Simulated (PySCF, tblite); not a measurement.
# C2H13BO3Si, a solvent cluster: infrared bands, interaction energy, NMR shifts and electronic excitations, part 4 of 4

tblite 0.8.0 and PySCF 2.14.0. Atoms count from 0, parts from 1. Earlier steps stand in the parts before.

### 7 NMR shieldings: B3LYP/STO-3G

The job: settings as JSON, then the geometry in Å.

```
{"job": {"kind": "nmr", "xc": "B3LYP", "basis": "STO-3G", "pop": false}, "charge": 0, "multiplicity": 1, "parts": [{"atoms": "0-7", "charge": 0, "multiplicity": 1}, {"atoms": "8-13", "charge": 0, "multiplicity": 1}, {"atoms": "14-19", "charge": 0, "multiplicity": 1}]}
B      1.014341     0.304029     0.470133
O     -0.194119    -0.190943     0.551294
Si    -1.751575    -0.363862     0.126944
H      1.278396     1.118840    -0.345191
H      1.835956    -0.078673     1.224806
H     -1.794432    -1.782227    -0.236819
H     -2.432359     0.000376     1.365925
H     -2.082794     0.505960    -1.005540
C     -4.933597    -1.807450     0.398172
O     -4.365967    -0.782625    -0.388781
H     -4.427222    -2.760740     0.233646
H     -6.000817    -1.918268     0.190702
H     -4.798350    -1.511287     1.435113
H     -4.445947    -1.012211    -1.320306
C     -4.387792     2.721946     0.697595
O     -5.226537     1.964536    -0.135577
H     -3.347239     2.697554     0.355797
H     -4.424350     2.369823     1.735162
H     -4.750573     3.748864     0.662151
H     -4.902211     1.051567    -0.148221
```

With the program's defaults for keys left out, this is: GIAO B3LYP/STO-3G NMR shielding, non-relativistic, gas phase.

What it wrote:

```text
coarse grid: 16200 points
cycle   1  E = -616.1231772453  dE =  4.259e-01  |g| = 7.901e-01  |ddm| = 4.960e+00
cycle   2  E = -615.9304226659  dE =  1.928e-01  |g| = 1.237e+00  |ddm| = 2.381e+00
cycle   3  E = -616.3256798360  dE = -3.953e-01  |g| = 1.878e-01  |ddm| = 1.404e+00
cycle   4  E = -616.3365369632  dE = -1.086e-02  |g| = 3.574e-02  |ddm| = 2.829e-01
cycle   5  E = -616.3368867941  dE = -3.498e-04  |g| = 8.258e-03  |ddm| = 4.764e-02
cycle   6  E = -616.3369089028  dE = -2.211e-05  |g| = 4.796e-04  |ddm| = 1.144e-02
cycle   7  E = -616.3369089879  dE = -8.511e-08  |g| = 1.854e-04  |ddm| = 1.119e-03
final grid: 149016 points
cycle   8  E = -616.2743308033  dE = -1.205e-05  |g| = 4.387e-03  |ddm| = 1.570e-02
cycle   9  E = -616.2743304256  dE =  3.777e-07  |g| = 4.666e-03  |ddm| = 1.091e-02
cycle  10  E = -616.2743366491  dE = -6.224e-06  |g| = 8.432e-04  |ddm| = 5.965e-03
cycle  11  E = -616.2743368635  dE = -2.144e-07  |g| = 1.020e-04  |ddm| = 1.127e-03
cycle  12  E = -616.2743368663  dE = -2.849e-09  |g| = 1.997e-05  |ddm| = 1.286e-04
cycle  13  E = -616.2743368665  dE = -1.299e-10  |g| = 4.150e-06  |ddm| = 3.251e-05
converged SCF energy = -616.2743368665

GIAO shielding tensors (ppm)
atom      isotropic    diamagn.    paramagn.     s11        s22        s33       span
  0 B       91.828     202.596    -110.769     68.846     71.477    135.161     66.315
  1 O      266.984     387.130    -120.146    -66.297    261.547    605.701    671.997
  2 Si     575.395     871.445    -296.049    528.310    552.573    645.303    116.993
  3 H       28.868      35.091      -6.223     27.665     29.196     29.742      2.078
  4 H       28.336      33.887      -5.551     27.892     28.458     28.658      0.766
  5 H       30.328      35.946      -5.618     24.996     30.848     35.141     10.145
  6 H       30.219      36.742      -6.522     25.822     30.321     34.515      8.693
  7 H       30.201      36.155      -5.955     26.401     30.024     34.178      7.778
  8 C      185.695     243.203     -57.508    163.687    166.276    227.123     63.436
  9 O      360.121     384.840     -24.719    310.826    348.464    421.071    110.244
 10 H       30.878      29.942       0.936     26.946     29.094     36.595      9.649
 11 H       30.804      23.610       7.194     26.967     27.974     37.471     10.504
 12 H       30.645      30.032       0.613     26.603     29.191     36.143      9.540
 13 H       34.794      30.963       3.831     26.536     32.304     45.542     19.005
 14 C      186.912     246.677     -59.764    166.700    167.859    226.178     59.478
 15 O      360.644     366.334      -5.690    311.363    354.736    415.834    104.471
 16 H       31.261      36.377      -5.116     27.005     30.648     36.130      9.125
 17 H       31.210      31.180       0.030     27.714     29.534     36.382      8.668
 18 H       30.955      26.623       4.332     26.969     27.786     38.110     11.141
 19 H       33.521      29.045       4.476     22.089     28.464     50.011     27.922

== part 1 alone, relaxed ==
coarse grid: 6896 points
cycle   1  E = -387.8426158216  dE =  7.495e-02  |g| = 5.499e-01  |ddm| = 3.158e+00
cycle   2  E = -387.6355219971  dE =  2.071e-01  |g| = 1.100e+00  |ddm| = 1.815e+00
cycle   3  E = -387.9429119792  dE = -3.074e-01  |g| = 5.332e-02  |ddm| = 1.118e+00
cycle   4  E = -387.9439368825  dE = -1.025e-03  |g| = 1.551e-02  |ddm| = 1.033e-01
cycle   5  E = -387.9440137386  dE = -7.686e-05  |g| = 4.764e-04  |ddm| = 2.017e-02
cycle   6  E = -387.9440138414  dE = -1.028e-07  |g| = 9.273e-05  |ddm| = 1.142e-03
final grid: 61208 points
cycle   7  E = -387.9149835811  dE = -5.059e-06  |g| = 2.831e-03  |ddm| = 9.571e-03
cycle   8  E = -387.9149815688  dE =  2.012e-06  |g| = 3.979e-03  |ddm| = 7.924e-03
cycle   9  E = -387.9149861355  dE = -4.567e-06  |g| = 2.671e-04  |ddm| = 4.662e-03
cycle  10  E = -387.9149861627  dE = -2.720e-08  |g| = 3.511e-05  |ddm| = 4.890e-04
cycle  11  E = -387.9149861631  dE = -3.434e-10  |g| = 3.447e-06  |ddm| = 4.424e-05
converged SCF energy = -387.9149861631

GIAO shielding tensors (ppm)
atom      isotropic    diamagn.    paramagn.     s11        s22        s33       span
  0 B       90.765     200.158    -109.393     65.893     71.464    134.938     69.044
  1 O      279.463     384.722    -105.259    -56.810    278.695    616.503    673.313
  2 Si     567.075     867.140    -300.065    515.305    539.879    646.039    130.734
  3 H       28.788      32.862      -4.074     27.729     29.270     29.367      1.638
  4 H       28.268      32.152      -3.884     27.971     28.214     28.620      0.649
  5 H       30.074      31.188      -1.114     26.126     28.033     36.063      9.936
  6 H       30.073      31.188      -1.115     26.123     28.035     36.061      9.938
  7 H       30.042      31.448      -1.406     26.791     27.673     35.661      8.870

== part 2 alone, relaxed ==
coarse grid: 4656 points
cycle   1  E = -114.1249571747  dE =  1.501e-01  |g| = 4.235e-01  |ddm| = 2.694e+00
cycle   2  E = -114.1367930617  dE = -1.184e-02  |g| = 4.045e-01  |ddm| = 1.157e+00
cycle   3  E = -114.1870297792  dE = -5.024e-02  |g| = 2.263e-02  |ddm| = 5.593e-01
cycle   4  E = -114.1871759321  dE = -1.462e-04  |g| = 8.415e-03  |ddm| = 4.199e-02
cycle   5  E = -114.1871983140  dE = -2.238e-05  |g| = 1.747e-04  |ddm| = 1.115e-02
cycle   6  E = -114.1871983332  dE = -1.920e-08  |g| = 2.074e-05  |ddm| = 5.478e-04
final grid: 43904 points
cycle   7  E = -114.1702443991  dE = -3.171e-06  |g| = 2.230e-03  |ddm| = 8.072e-03
cycle   8  E = -114.1702449374  dE = -5.383e-07  |g| = 1.827e-03  |ddm| = 5.178e-03
cycle   9  E = -114.1702459553  dE = -1.018e-06  |g| = 1.296e-04  |ddm| = 2.347e-03
cycle  10  E = -114.1702459605  dE = -5.263e-09  |g| = 5.623e-06  |ddm| = 1.789e-04
cycle  11  E = -114.1702459605  dE = -1.677e-11  |g| = 1.019e-06  |ddm| = 1.661e-05
converged SCF energy = -114.1702459605

GIAO shielding tensors (ppm)
atom      isotropic    diamagn.    paramagn.     s11        s22        s33       span
  0 C      186.331     247.041     -60.710    164.960    167.225    226.809     61.850
  1 O      350.229     374.055     -23.826    293.212    342.755    414.719    121.507
  2 H       31.137      30.644       0.493     27.953     28.644     36.814      8.861
  3 H       31.141      30.654       0.487     27.952     28.653     36.818      8.866
  4 H       30.849      30.133       0.717     27.288     28.162     37.097      9.809
  5 H       35.394      30.200       5.194     27.023     33.234     45.926     18.903
```

Wall time 6.3 s (1 thread of Intel Xeon Platinum 8488C, shared host); peak memory 0.44 GiB.

A minimal basis is unusable here, so the run is left out of the summary.

### 8 Outcome

The summary covers parts 1 to 4.

| quantity | value |
| --- | --- |
| binding energy (GFN2-xTB) | -9.12 kcal/mol |
| strongest single infrared mode (GFN2-xTB) | 1425 cm⁻¹ |
| interaction energy, counterpoise (PBE0-D3(BJ)/def2-SVP) | -11.84 kcal/mol |
| superposition error | 5.47 kcal/mol |
| binding energy (with deformation) | -10.73 kcal/mol |
| ΔG of binding, 298 K, 1 atm (xTB thermal terms) | +11.0 kcal/mol |
| 13C shifts against TMS (PBE0/pcSseg-1) | 53.8, 53.0 ppm |
| 1H shifts against TMS (PBE0/pcSseg-1) | 5.41, 5.41, 5.17, 5.10, 5.04, 3.84, 3.73, 3.67, 3.65, 3.65, 3.61, 2.32, 0.29 ppm |
| 11B shifts against BF3·OEt2 (PBE0/pcSseg-1) | 45.1 ppm |
| 17O shifts against H2O (PBE0/pcSseg-1) | 213.4, 20.6, -4.1 ppm |
| 29Si shifts against TMS (PBE0/pcSseg-1) | -53.8 ppm |
| largest proton shift on binding | H19, +2.63 ppm |
| lowest singlet (B3LYP/def2-SVP) | 5.70 eV (218 nm), f = 0.000 |
| brightest single state of those computed | state 5, 7.19 eV, f = 0.010 |
| lowest triplet | 5.22 eV |
| runs | 6, of which 0 failed and 1 ended on unsound input |

**Reading.** At its xTB geometry the search ends with the contact H19···O9 (hydrogen bond, 1.93 Å); 3 starts can't prove it the lowest minimum. Further contacts there: Si2···O9 (tetrel bond, 2.70 Å). No mode is imaginary at GFN2-xTB; the softest lies at 26 cm⁻¹. Of the attraction, electrostatic 52 %, orbital 38 %, dispersion 10 %; Pauli repulsion takes back 13.04 kcal/mol. The terms sum to the uncorrected energy, so the orbital term holds the superposition error. The superposition error is 46 % of the corrected value, so this basis is small for the task. Pairs sum to -12.74 kcal/mol; the many-body rest, +0.91, is anticooperative. With harmonic xTB thermal terms the free energy of binding in the gas phase is about +11.0 kcal/mol; soft modes make that rough. The geometry is that of tight binding, not a minimum at this level, so the binding values are rough. A part with a negative deformation was relaxed at another level. On binding (GIAO PBE0/pcSseg-1 NMR shielding, non-relativistic, gas phase), H19 moves most among the protons, 2.63 ppm downfield. The basis of B3LYP/def2-SVP has no diffuse functions, so Rydberg states are missing and the high states are unreliable.
